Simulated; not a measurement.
# Hf3B: one candidate structure

Aim: relax Hf3B from this start, Ni3Sn (D0_19) type (P6_3/mmc, No. 194), and see where it ends.

Method: DFT PBE, scalar-relativistic, plane waves, PAW.

**1. Starting point**

Symmetry: P6_3/mmc, No. 194, hexagonal system. Conventional cell: a = 5.751 Å, b = 5.751 Å, c = 4.616 Å, α = 90.00°, β = 90.00°, γ = 120.00°. Hf (site symmetry mm2) is surrounded by 4 B at 2.84 to 2.88 Å and 8 Hf at 2.84 to 2.88 Å. Around B (site symmetry -6m2) lie 12 Hf at 2.84 to 2.88 Å.

Structure file:

```cif
data_structure
_symmetry_space_group_name_H-M 'P6_3/mmc'
_symmetry_Int_Tables_number 194
_cell_length_a 5.7508
_cell_length_b 5.7508
_cell_length_c 4.6159
_cell_angle_alpha 90.000
_cell_angle_beta 90.000
_cell_angle_gamma 120.000
_cell_volume 132.21
loop_
_atom_site_label
_atom_site_type_symbol
_atom_site_symmetry_multiplicity
_atom_site_Wyckoff_symbol
_atom_site_fract_x
_atom_site_fract_y
_atom_site_fract_z
_atom_site_occupancy
Hf1 Hf 6 h 0.83300 0.66600 0.25000 1
B1 B 2 c 0.33333 0.66667 0.25000 1
```

**2. Quick check of gap, pressure and forces**

Contents of input.yaml:

```yaml
crystal:
  lattice:
    - [5.7508186264, 0.0, 0.0]
    - [-2.8754093132, 4.980355023, 0.0]
    - [0.0, 0.0, 4.6159192548]
  atoms:
    - { symbol: Hf, position: [0.833, 0.666, 0.25] }
    - { symbol: Hf, position: [0.167, 0.833, 0.75] }
    - { symbol: Hf, position: [0.334, 0.167, 0.25] }
    - { symbol: Hf, position: [0.167, 0.334, 0.75] }
    - { symbol: Hf, position: [0.833, 0.167, 0.25] }
    - { symbol: Hf, position: [0.666, 0.833, 0.75] }
    - { symbol: B, position: [0.3333333333, 0.6666666667, 0.25] }
    - { symbol: B, position: [0.6666666667, 0.3333333333, 0.75] }
basis:
  ecutwfc: 420
kpoints:
  mp_grid: { grid: [6, 6, 4] }
hamiltonian:
  xc: pbe
scf:
  occupations: { method: gaussian, width: 0.1 }
  lower_state_search: "off"
output:
  forces: true
  stress: true
  eigenvalues: true
```

Run with:

```console
$ dft run input.yaml --threads 1 --pin off --max-ram 2560MiB --backend cpu --events-out ev --progress --plain --runs-dir out
```

The program printed, shortened:

```text
Warning: RAYON_NUM_THREADS=1 ignored (pool sized by the plan → 1); use --threads N
[...]
Pseudopotentials: kind: paw
Pseudopotential: Hf, paw, valence charge 26, recommended cutoff 420 eV (normal), Hf.paw
Pseudopotential: B, paw, valence charge 3, recommended cutoff 420 eV (normal), B.paw
Functional definition: PBE
[...]
Crystal: 8 atoms, lattice volume = 132.205 Å³
Basis set: ecut = 420 eV, 2619 PW (Γ), exchange–correlation on 80×80×64 points (8 copies of the dense FFT grid, shifted against one another)
Bands: 98, of which v1, the nominal top of the filled ones, is band 81 counted from 1 (80 counted from 0)
Symmetry: 24 space group operations
Space group: P63/mmc (ITA 194), of the structure as read, at distance tolerance 5.1e-5 Å
[...]
Entropy (-TS):   -0.027085 eV (-3.386 meV/atom)
Fermi energy:    21.141821 eV
[...]
--- Forces (eV/Å), atoms counted from 1 ---
  atom   1  Hf     0.00000000    -2.04364916     0.00000000
  atom   2  Hf     1.76985209    -1.02182458     0.00000000
  atom   3  Hf     1.76985209     1.02182458     0.00000000
  atom   4  Hf     0.00000000     2.04364916     0.00000000
  atom   5  Hf    -1.76985209     1.02182458     0.00000000
  atom   6  Hf    -1.76985209    -1.02182458     0.00000000
  atom   7  B     -0.00000000     0.00000000     0.00000000
  atom   8  B      0.00000000    -0.00000000     0.00000000
[...]
--- Stress (GPa, compression-positive) ---
        8.335316       0.000000       0.000000
        0.000000       8.335316       0.000000
        0.000000       0.000000      14.749219
  P = ⅓ Tr σ = 10.4733 GPa (104.733 kbar)
--- Band table (eV; the first three rows and the last of 21) ---
[...]
```

It took 25 s on 1 thread of an x86-64 CPU, shared host; peak memory 0.55 GiB.

Read-out: pressure 10.5 GPa, largest force 2.04 eV/Å, gap on this mesh none (metal). With stress or forces this large, a rough relaxation on a coarse mesh goes ahead of the careful one.

(Continued in part 2 of 4.)
